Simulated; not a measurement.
# SiP5: from a guess to a relaxed structure, part 2 of 2

Where does this trial cell of SiP5 go when cell and atoms are let free?

DFT PBE, scalar-relativistic, plane waves, PAW.

### 4 Relaxation on the finer mesh

The end of the coarse run is made exact in the group found at a tolerance of 0.06 Å and reduced to its primitive cell.

File input.yaml:

```yaml
crystal:
  lattice:
    - [4.6027207976, 0.0, 0.0]
    - [-2.3013603988, 3.9860731372, 0.0]
    - [0.0, 0.0, 8.5000042205]
  atoms:
    - { symbol: Si, position: [0.0, 0.0, 0.0] }
    - { symbol: P, position: [0.5, 0.0, 0.5] }
    - { symbol: P, position: [0.0, 0.5, 0.5] }
    - { symbol: P, position: [0.5, 0.5, 0.5] }
    - { symbol: P, position: [0.0, 0.0, 0.7545310483] }
    - { symbol: P, position: [0.0, 0.0, 0.2454689517] }
basis:
  ecutwfc: 420
kpoints:
  mp_grid: { grid: [12, 12, 6] }
hamiltonian:
  xc: pbe
scf:
  occupations: { method: gaussian, width: 0.1 }
output:
  forces: true
  stress: true
  eigenvalues: true
relax:
  adjacent_minimum: "off"
  f_tol: 0.01
  max_steps: 80
  cell: { stress_tol: 0.05 }
```

On the command line:

```console
$ dft run input.yaml --threads 1 --pin off --max-ram 2560MiB --backend cpu --events-out ev --progress --plain --runs-dir out
```

The log of the run:

```text
Warning: RAYON_NUM_THREADS=1 ignored (pool sized by the plan → 1); use --threads N
Engine: dft, x86_64-unknown-linux-gnu
Pseudopotentials: kind: paw
Pseudopotential: Si, paw, valence charge 4, recommended cutoff 420 eV (normal), Si.paw
Pseudopotential: P, paw, valence charge 5, recommended cutoff 420 eV (normal), P.paw
Functional definition: PBE
  parameter kappa = 0.804
  parameter beta = 0.06672455060314922
  exchange = pbe_x(kappa = kappa, mu = beta*pi^2/3)
  correlation = pbe_c(beta = beta)
Crystal: 6 atoms, lattice volume = 155.948 Å³
Basis set: ecut = 420 eV, 3047 PW (Γ), exchange–correlation on 64×64×120 points (8 copies of the dense FFT grid, shifted against one another)
Bands: 21, of which v1, the nominal top of the filled ones, is band 15 counted from 1 (14 counted from 0)
Symmetry: 24 space group operations
Space group: P6/mmm (ITA 191), of the structure as read, at distance tolerance 5.4e-5 Å
k-points: 76 of 864
Non-local potential: Si, projectors of the file, l = 0: 2, l = 1: 2, l = 2: 2
Non-local potential: P, projectors of the file, l = 0: 2, l = 1: 2, l = 2: 2
PAW form: soft (Blöchl's): semilocal exchange-correlation on the pseudo side does not see the compensation charge
PAW one-centre angular grid: Si, 110 points (default); XC on 64 Gauss nodes
PAW one-centre angular grid: P, 110 points (default); XC on 64 Gauss nodes
Initial density: superposition of atomic densities (neutral atoms: chi_scale 0, normalization atom), corrected by the library's trained network
Initial wavefunctions: pseudopotential atomic-orbital guess
Functional: x = pbe(κ = 0.804, μ = 0.2195149727645171), c = pbe(β = 0.06672455060314922)
SCF iter   1: F=—  HF=-4408.222241 eV  |F-HF|=—  |Δ(HF+E_count)|=         —  Δρ=4.41e-3  dr2=1.30e-1  ethr=1.77e-3  ⟨swp⟩=9.5  Hψ=11401  notcnv=0
preconditioner: auto → LDOS  [metal: Δε(μ)=0.024 eV  Ē_g=7.631 eV  σ=0.100 eV  W_gap=0.14  n_scr=22 (ndim 8)  ℏωp=16.0 eV  f_vac=0.043  D(μ)=3.33/eV (n_scr^D=22)  β→1.0]
SCF iter   2: F=—  HF=-4408.217420 eV  |F-HF|=—  |Δ(HF+E_count)|=   4.82e-3  Δρ=1.39e-3  dr2=1.03e-2  ethr=4.47e-4  ⟨swp⟩=2.1  Hψ=2600  notcnv=0  defer=39
SCF iter   3: F=—  HF=-4408.216358 eV  |F-HF|=—  |Δ(HF+E_count)|=   1.06e-3  Δρ=4.21e-4  dr2=1.34e-3  ethr=3.57e-5  ⟨swp⟩=2.1  Hψ=2197  notcnv=0  defer=39
SCF iter   4: F=—  HF=-4408.216233 eV  |F-HF|=—  |Δ(HF+E_count)|=   1.25e-4  Δρ=8.36e-5  dr2=1.43e-5  ethr=4.62e-6  ⟨swp⟩=2.2  Hψ=2184  notcnv=0  defer=39
SCF iter   5: F=—  HF=-4408.216245 eV  |F-HF|=—  |Δ(HF+E_count)|=   1.19e-5  Δρ=2.34e-5  dr2=1.57e-6  ethr=4.95e-8  ⟨swp⟩=2.9  Hψ=3124  notcnv=0  defer=39
SCF iter   6: F=-4408.216246 eV  HF=-4408.216246 eV  |F-HF|=1.13e-8  |Δ(HF+E_count)|=   8.85e-7  Δρ=4.40e-6  dr2=7.03e-8  ethr=3.45e-10  ⟨swp⟩=11.2  Hψ=10454  notcnv=0
SCF 1 converged in 6 iterations: F = -4408.216246 eV  dr2 = 7.03e-8
relax step   1: F+E_penalty+E_count = -4408.21624589 eV  Δ(F+E_penalty+E_count) = +0.000e0 eV  max|allowed force component| = 1.030e-1 eV/Å  Δτ_max = 0.0000 Å  P = +0.231 GPa  Ω = 155.948 Å³  (6 SCF iters, dr2 threshold 1.00e-7 eV, accepted)
Crystal: 6 atoms, lattice volume = 154.121 Å³
Basis set: ecut = 420 eV, 2997 PW (Γ), exchange–correlation on 64×64×120 points (8 copies of the dense FFT grid, shifted against one another)
Initial density: handed on by an earlier stage of this run
Initial wavefunctions: those handed on with the density
iter 1 solved again at ethr=1.12e-5 eV; its pass at ethr=3.10e-3 eV (dr2=3.26e-3 eV) is discarded
SCF iter   1: F=—  HF=-4408.227273 eV  |F-HF|=—  |Δ(HF+E_count)|=         —  Δρ=1.38e-3  dr2=3.43e-3  ethr=1.12e-5  ⟨swp⟩=2.3  Hψ=11843  notcnv=0
preconditioner: auto → LDOS  [metal: Δε(μ)=0.003 eV  Ē_g=7.670 eV  σ=0.100 eV  W_gap=0.02  n_scr=22 (ndim 8)  ℏωp=16.1 eV  f_vac=0.024  D(μ)=2.96/eV (n_scr^D=22)  β→1.0]
SCF iter   2: F=—  HF=-4408.226908 eV  |F-HF|=—  |Δ(HF+E_count)|=   3.65e-4  Δρ=2.51e-4  dr2=2.88e-4  ethr=1.12e-5  ⟨swp⟩=2.6  Hψ=2556  notcnv=0
SCF iter   3: F=—  HF=-4408.226877 eV  |F-HF|=—  |Δ(HF+E_count)|=   3.10e-5  Δρ=9.20e-5  dr2=5.64e-5  ethr=9.93e-7  ⟨swp⟩=2.2  Hψ=2363  notcnv=0
SCF iter   4: F=—  HF=-4408.226869 eV  |F-HF|=—  |Δ(HF+E_count)|=   8.19e-6  Δρ=2.36e-5  dr2=1.63e-6  ethr=1.94e-7  ⟨swp⟩=2.2  Hψ=2105  notcnv=0
SCF iter   5: F=-4408.226869 eV  HF=-4408.226869 eV  |F-HF|=9.01e-8  |Δ(HF+E_count)|=   2.73e-7  Δρ=6.05e-6  dr2=1.69e-7  ethr=2.07e-9  ⟨swp⟩=8.4  Hψ=8537  notcnv=0
SCF 2 converged in 5 iterations: F = -4408.226869 eV  dr2 = 1.69e-7
relax step   2: F+E_penalty+E_count = -4408.22686887 eV  Δ(F+E_penalty+E_count) = -1.062e-2 eV  max|allowed force component| = 6.011e-2 eV/Å  Δτ_max = 0.0373 Å  P = +0.479 GPa  Ω = 154.121 Å³  energy of the carried Pulay correction = +1.803e-4 eV  (5 SCF iters, dr2 threshold 6.00e-7 eV, accepted)
Crystal: 6 atoms, lattice volume = 156.519 Å³
Basis set: ecut = 420 eV, 3069 PW (Γ), exchange–correlation on 64×64×120 points (8 copies of the dense FFT grid, shifted against one another)
iter 1 solved again at ethr=4.78e-5 eV; its pass at ethr=3.10e-3 eV (dr2=1.38e-2 eV) is discarded
SCF iter   1: F=—  HF=-4408.233298 eV  |F-HF|=—  |Δ(HF+E_count)|=         —  Δρ=2.93e-3  dr2=1.51e-2  ethr=4.78e-5  ⟨swp⟩=2.2  Hψ=12284  notcnv=0
preconditioner: auto → LDOS  [metal: Δε(μ)=0.026 eV  Ē_g=7.579 eV  σ=0.100 eV  W_gap=0.14  n_scr=22 (ndim 8)  ℏωp=16.0 eV  f_vac=0.041  D(μ)=2.88/eV (n_scr^D=22)  β→1.0]
SCF iter   2: F=—  HF=-4408.230985 eV  |F-HF|=—  |Δ(HF+E_count)|=   2.31e-3  Δρ=8.97e-4  dr2=3.12e-3  ethr=4.78e-5  ⟨swp⟩=2.0  Hψ=2683  notcnv=0
SCF iter   3: F=—  HF=-4408.230456 eV  |F-HF|=—  |Δ(HF+E_count)|=   5.29e-4  Δρ=2.65e-4  dr2=4.60e-4  ethr=1.07e-5  ⟨swp⟩=2.2  Hψ=2494  notcnv=0
SCF iter   4: F=—  HF=-4408.230353 eV  |F-HF|=—  |Δ(HF+E_count)|=   1.03e-4  Δρ=4.83e-5  dr2=7.80e-6  ethr=1.58e-6  ⟨swp⟩=2.1  Hψ=2162  notcnv=0
SCF iter   5: F=-4408.230352 eV  HF=-4408.230352 eV  |F-HF|=1.11e-7  |Δ(HF+E_count)|=   9.27e-7  Δρ=1.18e-5  dr2=4.48e-7  ethr=2.07e-9  ⟨swp⟩=7.1  Hψ=10244  notcnv=0
SCF 3 converged in 5 iterations: F = -4408.230352 eV  dr2 = 4.48e-7
relax step   3: F+E_penalty+E_count = -4408.23035229 eV  Δ(F+E_penalty+E_count) = -3.483e-3 eV  max|allowed force component| = 7.521e-2 eV/Å  Δτ_max = 0.0564 Å  P = -0.399 GPa  Ω = 156.519 Å³  energy of the carried Pulay correction = -5.600e-5 eV  (5 SCF iters, dr2 threshold 6.00e-7 eV, accepted)
Crystal: 6 atoms, lattice volume = 154.857 Å³
Basis set: ecut = 420 eV, 3045 PW (Γ), exchange–correlation on 64×64×120 points (8 copies of the dense FFT grid, shifted against one another)
iter 1 solved again at ethr=4.88e-6 eV; its pass at ethr=3.10e-3 eV (dr2=1.42e-3 eV) is discarded
SCF iter   1: F=—  HF=-4408.236191 eV  |F-HF|=—  |Δ(HF+E_count)|=         —  Δρ=8.76e-4  dr2=1.38e-3  ethr=4.88e-6  ⟨swp⟩=2.4  Hψ=11653  notcnv=0
preconditioner: auto → LDOS  [metal: Δε(μ)=0.026 eV  Ē_g=7.626 eV  σ=0.100 eV  W_gap=0.14  n_scr=22 (ndim 8)  ℏωp=16.1 eV  f_vac=0.031  D(μ)=2.76/eV (n_scr^D=22)  β→1.0]
SCF iter   2: F=—  HF=-4408.235873 eV  |F-HF|=—  |Δ(HF+E_count)|=   3.18e-4  Δρ=2.88e-4  dr2=2.49e-4  ethr=4.76e-6  ⟨swp⟩=2.0  Hψ=2676  notcnv=0
SCF iter   3: F=—  HF=-4408.235800 eV  |F-HF|=—  |Δ(HF+E_count)|=   7.25e-5  Δρ=7.11e-5  dr2=3.32e-5  ethr=8.59e-7  ⟨swp⟩=2.1  Hψ=2590  notcnv=0
SCF iter   4: F=-4408.235795 eV  HF=-4408.235795 eV  |F-HF|=1.22e-7  |Δ(HF+E_count)|=   5.88e-6  Δρ=1.33e-5  dr2=2.70e-7  ethr=2.07e-9  ⟨swp⟩=7.3  Hψ=10115  notcnv=0
SCF 4 converged in 4 iterations: F = -4408.235795 eV  dr2 = 2.70e-7
relax step   4: F+E_penalty+E_count = -4408.23579468 eV  Δ(F+E_penalty+E_count) = -5.442e-3 eV  max|allowed force component| = 8.980e-3 eV/Å  Δτ_max = 0.0097 Å  P = +0.016 GPa  Ω = 154.857 Å³  energy of the carried Pulay correction = +1.075e-4 eV  (4 SCF iters, dr2 threshold 6.00e-7 eV, accepted)
Crystal: 6 atoms, lattice volume = 154.971 Å³
iter 1 solved again at ethr=1.42e-7 eV; its pass at ethr=3.10e-3 eV (dr2=4.12e-5 eV) is discarded
SCF iter   1: F=—  HF=-4408.235878 eV  |F-HF|=—  |Δ(HF+E_count)|=         —  Δρ=1.97e-4  dr2=4.62e-5  ethr=1.42e-7  ⟨swp⟩=3.8  Hψ=11699  notcnv=0
preconditioner: auto → LDOS  [metal: Δε(μ)=0.026 eV  Ē_g=7.624 eV  σ=0.100 eV  W_gap=0.15  n_scr=22 (ndim 8)  ℏωp=16.1 eV  f_vac=0.030  D(μ)=2.76/eV (n_scr^D=22)  β→1.0]
SCF iter   2: F=—  HF=-4408.235850 eV  |F-HF|=—  |Δ(HF+E_count)|=   2.79e-5  Δρ=3.71e-5  dr2=3.25e-6  ethr=1.42e-7  ⟨swp⟩=2.4  Hψ=2643  notcnv=0
SCF iter   3: F=—  HF=-4408.235847 eV  |F-HF|=—  |Δ(HF+E_count)|=   3.37e-6  Δρ=8.27e-6  dr2=3.18e-7  ethr=1.12e-8  ⟨swp⟩=2.4  Hψ=2825  notcnv=0
SCF iter   4: F=—  HF=-4408.235847 eV  |F-HF|=—  |Δ(HF+E_count)|=   4.39e-8  Δρ=2.95e-6  dr2=3.33e-8  ethr=1.10e-9  ⟨swp⟩=2.6  Hψ=2707  notcnv=0
SCF iter   5: F=-4408.235847 eV  HF=-4408.235847 eV  |F-HF|=5.73e-10  |Δ(HF+E_count)|=   1.89e-9  Δρ=6.42e-7  dr2=7.47e-10  ethr=6.68e-11  ⟨swp⟩=7.4  Hψ=7652  notcnv=0
SCF 5 converged in 5 iterations: F = -4408.235847 eV  dr2 = 7.47e-10
relax step   5: F+E_penalty+E_count = -4408.23584658 eV  Δ(F+E_penalty+E_count) = -5.189e-5 eV  max|allowed force component| = 4.193e-4 eV/Å  Δτ_max = 0.0046 Å  P = -0.001 GPa  Ω = 154.971 Å³  energy of the carried Pulay correction = +9.614e-5 eV  (5 SCF iters, dr2 threshold 1.94e-8 eV, accepted)
Initial wavefunctions: pseudopotential atomic-orbital guess (no wavefunctions were taken with the density)
iter 1 solved again at ethr=1.86e-7 eV; its pass at ethr=3.10e-3 eV (dr2=5.38e-5 eV) is discarded
SCF iter   1: F=—  HF=-4408.235932 eV  |F-HF|=—  |Δ(HF+E_count)|=         —  Δρ=1.89e-5  dr2=5.02e-8  ethr=1.86e-7  ⟨swp⟩=4.5  Hψ=16644  notcnv=0
preconditioner: auto → LDOS  [metal: Δε(μ)=0.027 eV  Ē_g=7.624 eV  σ=0.100 eV  W_gap=0.15  n_scr=22 (ndim 8)  ℏωp=16.1 eV  f_vac=0.030  D(μ)=2.76/eV (n_scr^D=22)  β→1.0]
SCF iter   2: F=—  HF=-4408.235912 eV  |F-HF|=—  |Δ(HF+E_count)|=   2.05e-5  Δρ=1.57e-6  dr2=5.70e-9  ethr=1.73e-10  ⟨swp⟩=3.3  Hψ=3686  notcnv=0
SCF iter   3: F=—  HF=-4408.235912 eV  |F-HF|=—  |Δ(HF+E_count)|=  5.43e-10  Δρ=5.46e-7  dr2=2.00e-9  ethr=1.97e-11  ⟨swp⟩=2.1  Hψ=2622  notcnv=0
SCF iter   4: F=—  HF=-4408.235912 eV  |F-HF|=—  |Δ(HF+E_count)|=  2.56e-10  Δρ=1.94e-7  dr2=1.01e-10  ethr=6.89e-12  ⟨swp⟩=2.1  Hψ=2071  notcnv=0
SCF iter   5: F=-4408.235912 eV  HF=-4408.235912 eV  |F-HF|=1.09e-11  |Δ(HF+E_count)|=  1.82e-11  Δρ=5.96e-8  dr2=1.22e-11  ethr=1.00e-12  ⟨swp⟩=8.6  Hψ=7975  notcnv=0
SCF 6 converged in 5 iterations: F = -4408.235912 eV  dr2 = 1.22e-11
relax step   6: F+E_penalty+E_count = -4408.23591156 eV  Δ(F+E_penalty+E_count) = -6.498e-5 eV  max|allowed force component| = 4.102e-4 eV/Å  Δτ_max = 0.0000 Å  P = -0.001 GPa  Ω = 154.971 Å³  stress off target by 1.38e-2 GPa  SCF on the basis re-selected at this cell (its energy is not comparable with the rows above)  (5 SCF iters)
basis re-selected at this cell: Δ(F+E_penalty+E_count) = -6.498e-5 eV, ΔP = -0.000 GPa vs the last step (what re-selecting the basis moved, of the pressure what is left beyond the Pulay correction that the steps carried, after the strain that the cell walked since its last selection, with what the two solves' SCF thresholds leave and, on support functions, any second-order correction that the steps lacked; it is no measure of the basis error at this ecutwfc). This SCF's stress stands 1.38e-2 GPa from its target on what of the cell is left free (relax.cell.stress_tol is 5.00e-2 GPa) and its largest allowed force component is 4.10e-4 eV/Å (relax.f_tol is 1.00e-2 eV/Å): within both
SCF converged after 5 iterations
Free energy (F): -4408.235912 eV
Harris-Foulkes:  -4408.235912 eV  (|F-HF|=1.09e-11)
Internal energy: -4408.222095 eV  (E = F + TS)
E sigma→0 (E₀):  -4408.229003 eV
Entropy (-TS):   -0.013817 eV (-2.303 meV/atom)
Fermi energy:    3.663650 eV
--- Per-component energies (eV) ---
  E_band       = -53.717414
  E_kinetic    = 381.278632
  E_local      = -853.783253  (includes V_loc(G=0)·N_el)
  E_nonlocal   = 195.511282
  E_hartree    = 302.120079
  E_xc         = -355.607031
  E_vxc        = -341.262687  (∫ρ·V_xc dr)
  E_paw        = -3358.908469  (= ΣΔE_a)
  E_vpaw       = -39.701535  (= ΣTr[D̂ρ^β])
  E_aug_tail   = 0.000024  (compensation charges beyond the density's cutoff)
  E_ewald      = -718.833359
  E_smearing   = -0.013817  (= −TS)
  E_closure    = -0.000000  (closes the sum)
  Σ components = -4408.235912   (vs F -4408.235912, Δ=0.00e0)
--- Forces (eV/Å), atoms counted from 1 ---
  atom   1  Si    -0.00000000    -0.00000000     0.00000000
  atom   2  P      0.00000000     0.00000000     0.00000000
  atom   3  P      0.00000000    -0.00000000     0.00000000
  atom   4  P     -0.00000000     0.00000000     0.00000000
  atom   5  P      0.00000000    -0.00000000    -0.00041018
  atom   6  P      0.00000000    -0.00000000     0.00041018
  max |Σ_I F_I| component: 4.63e-18 eV/Å
--- Stress (GPa, compression-positive) ---
        0.005853      -0.000000       0.000000
       -0.000000       0.005853       0.000000
        0.000000       0.000000      -0.013771
  P = ⅓ Tr σ = -0.0007 GPa (-0.007 kbar)
--- Band table (eV; the first three rows and the last of 76) ---
  k-point 0: bands = ["-11.2444", "-6.9902", "-6.4058", "-4.3008", "-3.4286", "-3.4286", "-1.5223", "-1.2102", "-1.2102", "-1.1986", "2.9341", "2.9903", "2.9903", "3.0603", "3.0603", "4.6732", "4.6732", "4.8043", "6.6090", "7.5229", "7.5229"]
  k-point 1: bands = ["-11.2432", "-7.0904", "-6.2600", "-4.3008", "-3.4286", "-3.4286", "-2.0341", "-1.2077", "-1.2077", "-0.6030", "2.5611", "2.6552", "2.6552", "3.4874", "3.4874", "4.6710", "4.6710", "5.2078", "6.6718", "7.2134", "7.2134"]
  k-point 2: bands = ["-11.2409", "-7.2259", "-6.0246", "-4.3007", "-3.4285", "-3.4285", "-2.5093", "-1.2027", "-1.2027", "0.1513", "1.8563", "2.4199", "2.4199", "3.9484", "3.9484", "4.6666", "4.6666", "5.9702", "6.6576", "6.6576", "6.7831"]
  k-point 75: bands = ["-9.0792", "-9.0792", "-7.0374", "-6.9920", "-4.5235", "-1.6799", "-0.1275", "-0.1275", "0.2502", "0.2502", "0.9386", "2.8758", "2.8758", "3.2838", "3.2838", "4.3847", "4.7626", "6.8643", "6.9974", "6.9974", "7.2457"]
--- Relaxed structure (5 steps of the walk, 5 accepted, 1 SCFs on fresh bases) ---
  F+E_penalty+E_count = -4408.23591156 eV   max|allowed force component| = 4.102e-4 eV/Å   (the final SCF, on the basis selected at the relaxed cell)
  cell:  # Å, volume = 154.9714 Å³
    - [4.663625390094503, -2.635008907705169e-33, 0.0]
    - [-2.3318126950472515, 4.0388180615559515, 0.0]
    - [0.0, 0.0, 8.227608367091293]
  atoms:
    - { symbol: Si, position: [2.0995646173179417e-35, 7.918533047370512e-35, -1.360566756577261e-19] }
    - { symbol: P, position: [0.5, 8.723807594560732e-35, 0.5] }
    - { symbol: P, position: [0.0, 0.5, 0.5] }
    - { symbol: P, position: [0.5, 0.5, 0.5] }
    - { symbol: P, position: [-6.341364100371982e-35, -6.173771528458365e-35, 0.7451758937802484] }
    - { symbol: P, position: [-5.449365386337342e-35, 1.234754305691673e-34, 0.25482410621975143] }
```

Wall time 5.5 min (1 thread of Intel Xeon at 2.50GHz (Skylake/Cascade Lake), shared host); peak memory 0.54 GiB.

Relaxation path:

| step | energy from step 1 (eV/cell) | largest force component (eV/Å) | pressure (GPa) | volume (Å³) |
| --- | --- | --- | --- | --- |
| 1 | 0.0000 | 0.1030 | 0.23 | 155.95 |
| 2 | -0.0106 | 0.0601 | 0.48 | 154.12 |
| 3 | -0.0141 | 0.0752 | -0.40 | 156.52 |
| 4 | -0.0195 | 0.0090 | 0.02 | 154.86 |
| 5 | -0.0196 | 0.0004 | 0.00 | 154.97 |
| 6 | -0.0197 | 0.0004 | 0.00 | 154.97 |

Step 1 is the start. Step 6 repeats the geometry before it on a plane-wave basis chosen anew for that cell, so its energy need not be comparable with the rows above.

|  | before | after | change |
| --- | --- | --- | --- |
| a (Å) | 4.603 | 4.664 | +1.3 % |
| b (Å) | 4.603 | 4.664 | +1.3 % |
| c (Å) | 8.500 | 8.228 | -3.2 % |
| volume (Å³/atom) | 25.99 | 25.83 | -0.6 % |
| shortest distance (Å) | 2.086 | 2.097 | +0.5 % |
| space group (0.01 Å) | P6/mmm | P6/mmm | same |

The run keeps the 24 symmetry operations of the start, so it could not have lowered the symmetry.

### 5 A run with other settings

File input.yaml:

```yaml
crystal:
  lattice:
    - [4.6636253901, 0.0, 0.0]
    - [-2.331812695, 4.0388180616, 0.0]
    - [0.0, 0.0, 8.2276083671]
  atoms:
    - { symbol: Si, position: [0.0, 0.0, 0.0] }
    - { symbol: P, position: [0.5, 0.0, 0.5] }
    - { symbol: P, position: [0.0, 0.5, 0.5] }
    - { symbol: P, position: [0.5, 0.5, 0.5] }
    - { symbol: P, position: [0.0, 0.0, 0.7451758938] }
    - { symbol: P, position: [0.0, 0.0, 0.2548241062] }
basis:
  ecutwfc: "80 eV"
kpoints:
  mp_grid: { grid: [12, 12, 6] }
hamiltonian:
  xc: pbe
scf:
  occupations: { method: gaussian, width: 0.1 }
  max_iter: 80
output:
  forces: true
  eigenvalues: true
  stress: true
```

On the command line:

```console
$ dft run input.yaml --threads 1 --pin off --max-ram 2560MiB --backend cpu --events-out ev --progress --plain --runs-dir out
```

The log of the run, shortened:

```text
Warning: basis.ecutwfc = 80 eV is below the records' recommended 420 eV, and the density's cutoff is lower with it unless basis.ecutrho_ratio is high enough to keep the records' density cutoff: compare with a run at a higher cutoff
Warning: RAYON_NUM_THREADS=1 ignored (pool sized by the plan → 1); use --threads N
[...]
[... 4 set-up lines as earlier in the session ...]
[...]
Crystal: 6 atoms, lattice volume = 154.971 Å³
Basis set: ecut = 80 eV, 247 PW (Γ), exchange–correlation on 30×30×50 points (8 copies of the dense FFT grid, shifted against one another)
Bands: 21, of which v1, the nominal top of the filled ones, is band 15 counted from 1 (14 counted from 0)
[... 2 set-up lines as earlier in the session ...]
k-points: 76 of 864
[...]
SCF converged after 10 iterations
Free energy (F): -4377.960531 eV
[...]
E sigma→0 (E₀):  -4377.951213 eV
Entropy (-TS):   -0.018636 eV (-3.106 meV/atom)
Fermi energy:    3.950182 eV
[...]
--- Forces (eV/Å), atoms counted from 1 ---
  atom   1  Si    -0.00000000    -0.00000000     0.00000000
  atom   2  P      0.00000000     0.00000000     0.00000000
  atom   3  P      0.00000000     0.00000000     0.00000000
  atom   4  P      0.00000000    -0.00000000     0.00000000
  atom   5  P      0.00000000    -0.00000000     0.94085688
  atom   6  P     -0.00000000     0.00000000    -0.94085688
[...]
--- Stress (GPa, compression-positive) ---
        0.089440      -0.000000       0.000000
       -0.000000       0.089440       0.000000
        0.000000       0.000000       1.397388
  P = ⅓ Tr σ = 0.5254 GPa (5.254 kbar)
--- Band table (eV; the first three rows and the last of 76) ---
  k-point 0: bands = ["-9.8928", "-6.0084", "-4.8289", "-4.5413", "-1.3374", "-1.3374", "-1.2943", "-1.1270", "-1.1270", "-0.3917", "3.0540", "3.0540", "3.1693", "3.1693", "3.6656", "4.6957", "4.6957", "5.5310", "7.1529", "7.7619", "7.7619"]
[...]
```

Wall time 7.6 s (1 thread of Intel Xeon at 2.50GHz (Skylake/Cascade Lake), shared host); peak memory 0.31 GiB.

### 6 Checking the result

The program finished normally, with warnings (cutoff below recommended). Its log warns: «basis.ecutwfc = 80 eV is below the records' recommended 420 eV ...»

Look at the input: basis.ecutwfc is 80 eV. With so few plane waves the basis is incomplete by a wide margin. The potentials' recommended cutoff is 420 eV.

To undo it: set basis.ecutwfc to 420.

```csv
run,ending,energy change,pressure (GPa),gap (eV),force (eV/Å),cycles,time
step 4,converged,0,0.0,0.00,0.00,-,5.5 min
altered,converged,+5.05 eV/atom,0.5,0.00,0.94,10,7.6 s
```

Changing the cutoff moves the energy by +5.05 eV/atom, and the pressure goes from 0.0 to 0.5 GPa and the largest force goes from 0.00 to 0.94 eV/Å. The lower cutoff gives the higher energy: the smaller basis describes the state less well. The log warns that the cutoff is under what these potentials recommend, so the shift is basis error.

### 7 Summary of results

What follows sums up all 2 parts. Changes of volume or cell count from the first structure of part 1.

```
                              quantity                                                                       value
symmetry at the end (tolerance 0.05 Å)                                                space group P6/mmm (No. 191)
                     conventional cell  a = 4.664 Å, b = 4.664 Å, c = 8.228 Å, α = 90.00°, β = 90.00°, γ = 120.00°
                                volume                                                               25.83 Å³/atom
     energy over the elements, black P                                                               +0.99 eV/atom
                       gap on the mesh                                                                none (metal)
```

**Reading.** The space group P6/mmm (No. 191) is kept, and the volume per atom grows by 16.3 % from the first guess. With a positive formation energy it can't be a ground state. No finished test with a distortion of lower symmetry is shown, so the end may be a saddle point. Where forces pass 15 eV/Å atoms stand far too close, the PAW spheres overlap strongly and those numbers are rough.
